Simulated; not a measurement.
# A Si vacancy in beta-Si3N4, 41 atoms, charge −4, part 2 of 4

unnamed code, PAW. The steps go on from the part before.

### 3 HSE06 on the final geometry

Contents of in.yaml:

```yaml
crystal:
  lattice:
    - [7.624715, 0.000000, 0.000000]
    - [-3.812357, 6.603197, 0.000000]
    - [0.000000, 0.000000, 8.731299]
  atoms:
    - { symbol: Si, position: [0.174170, 0.764622, 0.085418] }
    - { symbol: Si, position: [0.180840, 0.768854, 0.417106] }
    - { symbol: Si, position: [0.174260, 0.764647, 0.748849] }
    - { symbol: Si, position: [0.232459, 0.401792, 0.089964] }
    - { symbol: Si, position: [0.232457, 0.401781, 0.744288] }
    - { symbol: Si, position: [0.590707, 0.823926, 0.084327] }
    - { symbol: Si, position: [0.585015, 0.821107, 0.417023] }
    - { symbol: Si, position: [0.590789, 0.823939, 0.749839] }
    - { symbol: Si, position: [0.832217, 0.232002, 0.257755] }
    - { symbol: Si, position: [0.832151, 0.232022, 0.576419] }
    - { symbol: Si, position: [0.827214, 0.233722, 0.917074] }
    - { symbol: Si, position: [0.761919, 0.587230, 0.251141] }
    - { symbol: Si, position: [0.762022, 0.587271, 0.582890] }
    - { symbol: Si, position: [0.766763, 0.591972, 0.917009] }
    - { symbol: Si, position: [0.403686, 0.181199, 0.250247] }
    - { symbol: Si, position: [0.403656, 0.181189, 0.584063] }
    - { symbol: Si, position: [0.399946, 0.173406, 0.917140] }
    - { symbol: N, position: [0.331800, 0.664222, 0.078715] }
    - { symbol: N, position: [0.339597, 0.686143, 0.416650] }
    - { symbol: N, position: [0.331916, 0.664234, 0.755514] }
    - { symbol: N, position: [0.668397, 0.330274, 0.246535] }
    - { symbol: N, position: [0.668384, 0.330326, 0.587639] }
    - { symbol: N, position: [0.663506, 0.331898, 0.917184] }
    - { symbol: N, position: [0.333728, 0.024806, 0.082090] }
    - { symbol: N, position: [0.323031, 0.036860, 0.417186] }
    - { symbol: N, position: [0.333768, 0.024777, 0.752229] }
    - { symbol: N, position: [0.969012, 0.302004, 0.083168] }
    - { symbol: N, position: [0.961079, 0.292266, 0.417128] }
    - { symbol: N, position: [0.968935, 0.302150, 0.750998] }
    - { symbol: N, position: [0.703336, 0.673101, 0.081690] }
    - { symbol: N, position: [0.706476, 0.674920, 0.417068] }
    - { symbol: N, position: [0.703379, 0.673114, 0.752394] }
    - { symbol: N, position: [0.674899, 0.967532, 0.246431] }
    - { symbol: N, position: [0.674612, 0.967499, 0.587661] }
    - { symbol: N, position: [0.670551, 0.969308, 0.917061] }
    - { symbol: N, position: [0.026579, 0.702212, 0.249163] }
    - { symbol: N, position: [0.026707, 0.702187, 0.584966] }
    - { symbol: N, position: [0.028076, 0.697598, 0.917079] }
    - { symbol: N, position: [0.323384, 0.341574, 0.234792] }
    - { symbol: N, position: [0.323225, 0.341377, 0.599498] }
    - { symbol: N, position: [0.289761, 0.324082, 0.917109] }
  symmetry: { detect: false }
kpoints:
  mp_grid: { grid: [1, 1, 1], shift: [0.25, 0.25, 0.25] }
hamiltonian:
  xc: hse06
total_charge: -4
scf:
  occupations: { method: fermi_dirac, width: 0.01 }
output:
  forces: true
  eigenvalues: true
  populations: true
  charged_corrections: { epsilon: 8 }
  eigenstates: { kpoints: [[0.25, 0.25, 0.25]], e_range: [-6.0, 6.0], localisation: true }
  write_density: true
  write_potential: true
  elf: true
  volumetric_format: npy
```

Launch:

```console
$ dft run in.yaml --threads 4 --pin off --max-ram 42750MiB --runs-dir r --events-out ev --progress --plain --backend cuda --devices 0, --max-vram 37GiB
```

What it wrote:

```text
Pseudopotentials: kind: paw
Functional definition: HSE06
  parameter a = 0.25
  parameter omega = 0.11/bohr
  exchange = pbe_x - a*pbe_x_sr(omega) + a*exact_x_sr(omega)
  correlation = pbe_c
Crystal: 41 atoms, lattice volume = 439.599 Å³
Basis set: ecut = 420 eV, 8663 PW (Γ), exchange–correlation on 108×108×120 points (8 copies of the dense FFT grid, shifted against one another)
Bands: 137, of which v1, the nominal top of the filled ones, is band 96 counted from 1 (95 counted from 0)
Symmetry: 1 space group operations
k-points: 1
Non-local potential: Si, projectors of the file, l = 0: 2, l = 1: 2, l = 2: 2
Non-local potential: N, projectors of the file, l = 0: 2, l = 1: 2, l = 2: 1
PAW form: soft (Blöchl's): semilocal exchange-correlation on the pseudo side does not see the compensation charge
PAW frozen core: Si, regenerated for the run's functional, and the local potential with it (the file was generated under x = pbe(κ = 0.804, μ = 0.2195149727645171), c = pbe(β = 0.06672455060314922))
PAW frozen core: N, regenerated for the run's functional, and the local potential with it (the file was generated under x = pbe(κ = 0.804, μ = 0.2195149727645171), c = pbe(β = 0.06672455060314922))
PAW one-centre angular grid: Si, 110 points (default); XC on 64 Gauss nodes
PAW one-centre angular grid: N, 110 points (default); XC on 64 Gauss nodes
Initial density: superposition of atomic densities (neutral atoms scaled as one to the charged cell's electrons: chi_scale 0, normalization atom), corrected by the library's trained network
Initial wavefunctions: pseudopotential atomic-orbital guess
Functional: x = pbe(κ = 0.804, μ = 0.2195149727645171), c = pbe(β = 0.06672455060314922), warm-up for x = pbe(κ = 0.804, μ = 0.2195149727645171) + 0.25 (exact − pbe) at short range (hse, ω = 0.20786987370883472 Å⁻¹), c = pbe(β = 0.06672455060314922); HSE06 as pw.x's `hse` composes it (authors' and Libxc's form: `xc: wpbeh`)
SCF iter   1: F=—  HF=-20028.203056 eV  |F-HF|=—  |Δ(HF+E_count)|=         —  Δρ=2.81e-2  dr2=5.72e0  ethr=1.77e-3  ⟨swp⟩=13.0  Hψ=777  notcnv=0
preconditioner: auto → none  [insulator: Δε(μ)=4.979 eV  Ē_g=13.994 eV  σ=0.010 eV  W_gap=1.00  n_scr=96 (ndim 8)  ℏωp=24.5 eV  f_vac=0.037  D(μ)=0.00/eV (n_scr^D=0)]
SCF iter   2: F=—  HF=-20027.301456 eV  |F-HF|=—  |Δ(HF+E_count)|=   9.02e-1  Δρ=2.25e-2  dr2=3.47e0  ethr=1.77e-3  ⟨swp⟩=8.0  Hψ=485  notcnv=0
iter 3 solved again at ethr=6.58e-5 eV; its pass at ethr=1.77e-3 eV (dr2=1.26e-1 eV) is discarded
SCF iter   3: F=—  HF=-20026.553179 eV  |F-HF|=—  |Δ(HF+E_count)|=   7.48e-1  Δρ=5.01e-3  dr2=1.26e-1  ethr=6.58e-5  ⟨swp⟩=3.0  Hψ=683  notcnv=0
SCF iter   4: F=—  HF=-20026.523122 eV  |F-HF|=—  |Δ(HF+E_count)|=   3.01e-2  Δρ=2.57e-3  dr2=1.46e-2  ethr=6.54e-5  ⟨swp⟩=7.0  Hψ=368  notcnv=0  defer=1
SCF iter   5: F=-20026.521671 eV  HF=-20026.522243 eV  |F-HF|=5.72e-4  |Δ(HF+E_count)|=   8.79e-4  Δρ=6.92e-4  dr2=1.43e-3  ethr=7.60e-6  ⟨swp⟩=8.0  Hψ=377  notcnv=0  defer=1
SCF 1 stopped early in 5 iterations: F = -20026.521671 eV  dr2 = 1.43e-3
Initial density: handed on by an earlier stage of this run
Initial wavefunctions: those handed on with the density
Functional: x = pbe(κ = 0.804, μ = 0.2195149727645171) + 0.25 (exact − pbe) at short range (hse, ω = 0.20786987370883472 Å⁻¹), c = pbe(β = 0.06672455060314922); HSE06 as pw.x's `hse` composes it (authors' and Libxc's form: `xc: wpbeh`)
Exchange kernel: α = 0.2500, screened, ω = 0.2079 Å⁻¹, Wigner–Seitz truncation, v(0) = 745.9571 eV·Å³, q-mesh 1×1×1, nearest image of the exchange supercell L = 7.62 Å, pair-density grid 36×36×45, without the augmentation charges, whose exchange is taken in its separable form (sized by the pseudopotential files, 45×45×60 at the most)
Frozen-core exchange: fock
SCF iter   1: F=—  HF=-20035.767461 eV  |F-HF|=—  |Δ(HF+E_count)|=         —  Δρ=6.87e-3  dr2=1.39e-1  ethr=7.45e-6  ⟨swp⟩=10.0  Hψ=709  notcnv=0
preconditioner: auto → none  [insulator: Δε(μ)=5.633 eV  Ē_g=16.210 eV  σ=0.010 eV  W_gap=1.00  n_scr=96 (ndim 8)  ℏωp=24.5 eV  f_vac=0.031  D(μ)=0.00/eV (n_scr^D=0)]
SCF iter   2: F=—  HF=-20035.718336 eV  |F-HF|=—  |Δ(HF+E_count)|=   4.91e-2  Δρ=3.32e-3  dr2=2.62e-2  ethr=7.45e-6  ⟨swp⟩=5.0  Hψ=471  notcnv=0
SCF iter   3: F=—  HF=-20035.778637 eV  |F-HF|=—  |Δ(HF+E_count)|=   6.03e-2  Δρ=1.33e-3  dr2=9.95e-3  ethr=7.45e-6  ⟨swp⟩=6.0  Hψ=431  notcnv=0
SCF iter   4: F=—  HF=-20035.776087 eV  |F-HF|=—  |Δ(HF+E_count)|=   2.55e-3  Δρ=4.19e-4  dr2=1.72e-3  ethr=5.05e-6  ⟨swp⟩=4.0  Hψ=398  notcnv=0
SCF iter   5: F=—  HF=-20035.775680 eV  |F-HF|=—  |Δ(HF+E_count)|=   4.07e-4  Δρ=1.01e-4  dr2=1.29e-4  ethr=7.58e-7  ⟨swp⟩=4.0  Hψ=319  notcnv=0
SCF iter   6: F=—  HF=-20035.776514 eV  |F-HF|=—  |Δ(HF+E_count)|=   8.34e-4  Δρ=1.56e-4  dr2=1.21e-4  ethr=1.44e-8  ⟨swp⟩=6.0  Hψ=488  notcnv=0
SCF iter   7: F=-20035.776479 eV  HF=-20035.776480 eV  |F-HF|=6.45e-7  |Δ(HF+E_count)|=   3.43e-5  Δρ=1.22e-5  dr2=3.50e-6  ethr=1.44e-8  ⟨swp⟩=4.0  Hψ=333  notcnv=0
SCF 2 stopped early in 7 iterations: F = -20035.776479 eV  dr2 = 3.50e-6
  Residual-converged pass: ⟨swp⟩=4.0  Hψ=398  notcnv=0  max |occ|·‖R‖ = 3.8e-6 eV (tolerance 6.7e-6 eV)  dr2=3.50e-6  dr2_onsite=5.40e-8  max |Δocc| = 0.0e0
hybrid outer 1: dexx = +7.119e-2 eV, tail = 3.80e-5 eV
SCF iter   1: F=—  HF=-20035.775617 eV  |F-HF|=—  |Δ(HF+E_count)|=         —  Δρ=2.10e-5  dr2=1.44e-6  ethr=9.90e-8  ⟨swp⟩=8.0  Hψ=374  notcnv=0
preconditioner: auto → none  [insulator: Δε(μ)=5.542 eV  Ē_g=16.210 eV  σ=0.010 eV  W_gap=1.00  n_scr=96 (ndim 8)  ℏωp=24.5 eV  f_vac=0.033  D(μ)=0.00/eV (n_scr^D=0)]
SCF iter   2: F=—  HF=-20035.775617 eV  |F-HF|=—  |Δ(HF+E_count)|=   2.84e-8  Δρ=8.57e-6  dr2=1.22e-7  ethr=5.66e-10  ⟨swp⟩=3.0  Hψ=308  notcnv=0
SCF iter   3: F=—  HF=-20035.775617 eV  |F-HF|=—  |Δ(HF+E_count)|=   3.48e-7  Δρ=4.05e-6  dr2=6.23e-8  ethr=4.37e-11  ⟨swp⟩=9.0  Hψ=444  notcnv=0
SCF iter   4: F=-20035.775617 eV  HF=-20035.775617 eV  |F-HF|=4.67e-9  |Δ(HF+E_count)|=   8.14e-9  Δρ=1.05e-6  dr2=5.48e-9  ethr=3.12e-11  ⟨swp⟩=3.0  Hψ=296  notcnv=0
SCF 3 converged in 4 iterations: F = -20035.775617 eV  dr2 = 5.48e-9
  Residual-converged pass: ⟨swp⟩=3.0  Hψ=305  notcnv=0  max |occ|·‖R‖ = 1.6e-6 eV (tolerance 2.0e-6 eV)  dr2=5.71e-9  dr2_onsite=4.09e-10  max |Δocc| = 0.0e0
[... from here the SCF cycle lines were not kept, up to the last twenty ...]
hybrid outer 2: dexx = +3.677e-7 eV, tail = 1.52e-8 eV, Δε = 8.30e-4 eV (about 1.87e-5 eV left of the loop's levels), ΔF = 2.53e-3 eV/Å (tail 2.62e-4)
NSCF: frozen V_eff on 1 k-points
hybrid SCF converged: 2 outer / 11 inner (+5 warm-up), last move |dexx| = 3.68e-7 eV, tail = 1.52e-8 eV
Stability not checked: this state was not tested for a lower state beside it, because the functional holds exact exchange (a hybrid, or Hartree-Fock), whose exchange loop this test does not read (fock_operator; see scf.lower_state_search)
Free energy (F): -20035.775617 eV
Harris-Foulkes:  -20035.775617 eV  (|F-HF|=4.67e-9)
Internal energy: -20035.775617 eV  (E = F + TS)
E sigma→0 (E₀):  -20035.775617 eV
Fermi energy:    10.198829 eV
--- Per-component energies (eV) ---
  E_band       = -161.010839
  E_kinetic    = 4079.048416
  E_local      = -6623.489296  (includes V_loc(G=0)·N_el)
  E_nonlocal   = 1491.128617
  E_hartree    = 2221.805427
  E_xc         = -1992.790380
  E_vxc        = -2198.522291  (∫ρ·V_xc dr)
  E_exx        = -448.797878  (= α·E_x^exact, valence–valence)
  E_paw        = -11821.715265  (= ΣΔE_a)
  E_vpaw       = -455.195382  (= ΣTr[D̂ρ^β])
  E_aug_tail   = 0.002493  (compensation charges beyond the density's cutoff)
  E_ewald      = -6939.431249
  E_core_change = -1.536498  (= ΣΔE_core)
  E_smearing   = -0.000000  (= −TS)
  E_closure    = -0.000004  (closes the sum)
  E_deformation_potential = -62.858841  (in the stress; not in F)
  Σ components = -20035.775617   (vs F -20035.775617, Δ=0.00e0)
--- Forces (eV/Å), atoms counted from 1 ---
  atom   1  Si     0.01992209     0.04432189     0.01379983
  atom   2  Si     0.16643293     0.00263390    -0.00526568
  atom   3  Si     0.01977566     0.04202885    -0.01510150
  atom   4  Si     0.10778744    -0.03304714     0.13627833
  atom   5  Si     0.10474867    -0.03338473    -0.13538898
  atom   6  Si     0.03482004    -0.01754604     0.02790225
  atom   7  Si    -0.10942627    -0.14195787    -0.00008947
  atom   8  Si     0.03079729    -0.01709974    -0.02982606
  atom   9  Si     0.02798359    -0.00338550     0.12457364
  atom  10  Si     0.02657456    -0.00431984    -0.12541602
  atom  11  Si     0.00102044    -0.04014042     0.00217294
  atom  12  Si     0.03854491     0.04352072     0.02511466
  atom  13  Si     0.03616558     0.04357425    -0.02222941
  atom  14  Si     0.02434533     0.03783769     0.00557320
  atom  15  Si    -0.15735814     0.15336381    -0.00597667
  atom  16  Si    -0.15439679     0.15247176     0.00498688
  atom  17  Si    -0.02920980     0.00512734     0.00109410
  atom  18  N     -0.03117726     0.07472711     0.01056341
  atom  19  N     -0.07714086     0.45506457     0.00955704
  atom  20  N     -0.03527634     0.07345306    -0.01668747
  atom  21  N     -0.02079331     0.06520480     0.02617786
  atom  22  N     -0.02123661     0.06394020    -0.02452751
  atom  23  N      0.01048255     0.05638104    -0.00316927
  atom  24  N     -0.06368038     0.01558205    -0.03011895
  atom  25  N      0.01795137     0.01607530    -0.00248111
  atom  26  N     -0.06411311     0.01743113     0.02758734
  atom  27  N     -0.02247095    -0.06712059    -0.03000997
  atom  28  N     -0.41121800    -0.21762499    -0.00152288
  atom  29  N     -0.01887874    -0.06848295     0.02965646
  atom  30  N      0.05816406    -0.03361381    -0.03446464
  atom  31  N      0.07319286    -0.07818781     0.00178798
  atom  32  N      0.06019041    -0.03325901     0.03034737
  atom  33  N     -0.01860555    -0.06487080    -0.02095066
  atom  34  N     -0.01454523    -0.06547578     0.02178371
  atom  35  N      0.02510309    -0.05069761     0.00042020
  atom  36  N      0.06555464     0.01828931    -0.05090493
  atom  37  N      0.06641099     0.01964364     0.05530624
  atom  38  N      0.02859763     0.03278142    -0.00067196
  atom  39  N      0.08918267    -0.21659581    -0.36529447
  atom  40  N      0.08630588    -0.21062838     0.36450049
  atom  41  N      0.02947654    -0.03610384     0.00095172
  max |Σ_I F_I| component: 8.88e-5 eV/Å
--- Charged-cell corrections in eV (Makov–Payne, q = -4.000 e, ε = 8.000) ---
  F (periodic)     = -20035.775617  (uncorrected; the corrections below are reported, never added to it)
  E_corr1          = +5.336599  (monopole, q²α_M/2εL)
  F Makov-Payne    = -20030.439018  (F + E_corr1; no measured alignment; for a localised charge, not one spread in a band: unchecked)
--- Band table (eV) ---
  k-point 0: bands = ["-12.7715", "-12.2826", "-11.9970", "-11.8906", "-11.4666", "-11.0679", "-10.9954", "-10.8651", "-10.5575", "-10.4750", "-10.2982", "-10.0254", "-9.8711", "-9.8006", "-9.7055", "-9.5202", "-9.4509", "-9.3547", "-9.2742", "-9.1734", "-8.1979", "-8.0020", "-7.8773", "-7.6102", "-3.6755", "-3.0936", "-3.0323", "-2.8136", "-2.6155", "-2.3255", "-2.0835", "-1.9693", "-1.8827", "-1.6576", "-1.4746", "-0.8630", "-0.7311", "-0.5417", "-0.3997", "-0.3251", "-0.0752", "0.0908", "0.2273", "0.3877", "0.4529", "0.5777", "0.8240", "0.8799", "1.0757", "1.2382", "1.3360", "1.4024", "1.5382", "1.5922", "1.6640", "1.8350", "1.8579", "1.9131", "2.0964", "2.1739", "2.3184", "2.5564", "2.6182", "2.7280", "2.7919", "3.0801", "3.1638", "3.2433", "3.4046", "3.4445", "3.5641", "3.6547", "3.9210", "4.0298", "4.1057", "4.3719", "4.5113", "4.5962", "4.7186", "4.8154", "4.9381", "5.0361", "5.1230", "5.2676", "5.3539", "5.5334", "5.6541", "5.7687", "6.0151", "6.4141", "6.4940", "6.6290", "6.8064", "7.1227", "7.1996", "7.4281", "12.9696", "13.0494", "13.1885", "13.3110", "13.4397", "13.5219", "13.7090", "13.9418", "14.0172", "14.1092", "14.2461", "14.3277", "14.3795", "14.5276", "14.5794", "14.7331", "14.8725", "15.0142", "15.1568", "15.3524", "15.4433", "15.5287", "15.5982", "15.6523", "15.7915", "15.8911", "16.0925", "16.2808", "16.2962", "16.4572", "16.5720", "16.6709", "16.7594", "16.9966", "17.0771", "17.2085", "17.2792", "17.3405", "17.5164", "17.5572", "17.7726"]
--- Löwdin populations: 41 sites ---
  site symbol       q [e]
     0     Si      2.5728
     1     Si      2.6131
     2     Si      2.5731
     3     Si      2.5839
     4     Si      2.5843
     5     Si      2.5598
     6     Si      2.5871
     7     Si      2.5599
     8     Si      2.6027
     9     Si      2.6031
    10     Si      2.5760
    11     Si      2.5645
    12     Si      2.5644
    13     Si      2.5682
    14     Si      2.5929
    15     Si      2.5927
    16     Si      2.5664
    17      N      6.0394
    18      N      6.0654
    19      N      6.0396
    20      N      6.0554
    21      N      6.0555
    22      N      6.0387
    23      N      6.0430
    24      N      6.0450
    25      N      6.0433
    26      N      6.0459
    27      N      6.0467
    28      N      6.0456
    29      N      6.0318
    30      N      6.0216
    31      N      6.0320
    32      N      6.0488
    33      N      6.0487
    34      N      6.0397
    35      N      6.0325
    36      N      6.0325
    37      N      6.0380
    38      N      6.0729
    39      N      6.0741
    40      N      6.0616
  spilling = 0.015820 (of n_electrons = 192.000000)
```

It took 5.8 s on 1 × NVIDIA H100 80GB HBM3 with 4 threads of AMD EPYC 7R13, shared host; peak host memory 1.7 GiB.

At the single k point (¼, ¼, ¼) the filled levels end at 7.428 eV and the empty ones begin at 12.970 eV, a spacing of 5.54 eV. This point lies off Γ, so the spacing can exceed the gap by much.

The states next to the gap (eigenstates.tsv), from the top filled level:

| level (eV) | spin | filling | atoms sharing it | main element | its share | largest atom |
| --- | --- | --- | --- | --- | --- | --- |
| -0.31 | both | 2.00 | 6.5 | N | 0.88 | N28 (0.29) |
| -0.23 | both | 2.00 | 5.4 | N | 0.87 | N19 (0.39) |
| 0.00 | both | 2.00 | 6.1 | N | 0.89 | N19 (0.33) |
| 5.54 | both | 0.00 | 29.3 | Si | 0.50 | – |
| 5.62 | both | 0.00 | 27.4 | Si | 0.50 | – |
| 5.76 | both | 0.00 | 28.7 | Si | 0.52 | – |
| 5.88 | both | 0.00 | 29.8 | Si | 0.52 | – |
| 6.01 | both | 0.00 | 33.8 | N | 0.50 | – |

The largest force by HSE06 is 0.47 eV/Å, on N28: the geometry is not this level's minimum.

Density in a lattice plane of the grid's cell (edges 7.62 and 7.62 Å, at 0.417 of the third edge), which holds Si and N.

Ten even steps from ' ' (0.01 e/Å³) to '@' (3.65 e/Å³):
```
          ::==++--..                            
        ..::::::..                              
          ......    ......                      
              ..::::::::..      ....::....      
            ::==**##**--..    ..--++**==..      
          ..==%%@@@@**::..  ..--##@@@@==..      
        ..::==@@@@**::..    ..++@@@@**::        
          ..--==--..        ..==**==::..        
            ....            ........            
                                                
                                                
::::..                                        ..
%%++..                                    ..--**
@@==..                                  ..--%%@@
++..                                    ::++%%@@
..                                    ..::--==::
                ..::::..                ......  
            ..==####--..                        
          ..==@@@@%%--..                        
          ::**@@@@==..                          
```
Columns run along the first of these edges and rows up along the second, over one cell in 24 and 20 even steps from the bottom left corner. Atoms in the plane (fractional): Si at (0.18, 0.77), Si at (0.59, 0.82), N at (0.34, 0.69), N at (0.32, 0.04), N at (0.96, 0.29), N at (0.71, 0.67).

ELF in the same plane.

Values, 12 rows by 12 columns:
```
0.01 0.12 0.69 0.90 0.65 0.13 0.21 0.17 0.19 0.15 0.10 0.07
0.03 0.16 0.22 0.22 0.48 0.67 0.59 0.29 0.24 0.65 0.69 0.21
0.11 0.20 0.28 0.71 0.74 0.79 0.66 0.31 0.89 0.79 0.80 0.10
0.17 0.19 0.43 0.84 0.22 0.82 0.29 0.78 0.42 0.53 0.56 0.05
0.09 0.10 0.52 0.85 0.86 0.39 0.11 0.79 0.78 0.64 0.13 0.04
0.12 0.09 0.07 0.36 0.09 0.01 0.06 0.43 0.28 0.08 0.03 0.03
0.82 0.74 0.09 0.01 0.02 0.03 0.02 0.03 0.05 0.05 0.05 0.52
0.55 0.84 0.08 0.02 0.04 0.03 0.03 0.05 0.07 0.05 0.40 0.73
0.84 0.64 0.01 0.02 0.05 0.13 0.08 0.05 0.05 0.19 0.74 0.43
0.72 0.09 0.01 0.16 0.61 0.66 0.28 0.03 0.05 0.39 0.66 0.76
0.11 0.01 0.31 0.82 0.46 0.79 0.44 0.02 0.05 0.08 0.14 0.25
0.00 0.10 0.70 0.76 0.52 0.76 0.06 0.09 0.16 0.09 0.03 0.01
```
Columns run along the first of these edges and rows up along the second, over one cell in 12 and 12 even steps from the bottom left corner. Atoms in the plane (fractional): Si at (0.18, 0.77), Si at (0.59, 0.82), N at (0.34, 0.69), N at (0.32, 0.04), N at (0.96, 0.29), N at (0.71, 0.67).

Both are smooth fields of the valence electrons: close to the nuclei they are not physical.

Maxima of ELF outside the ion cores: 0.91 on the N–Si line, 0.8 Å from N; 0.88 beside N, off the lines to its neighbours, 0.7 Å from N.

[end of part 2 of 4]
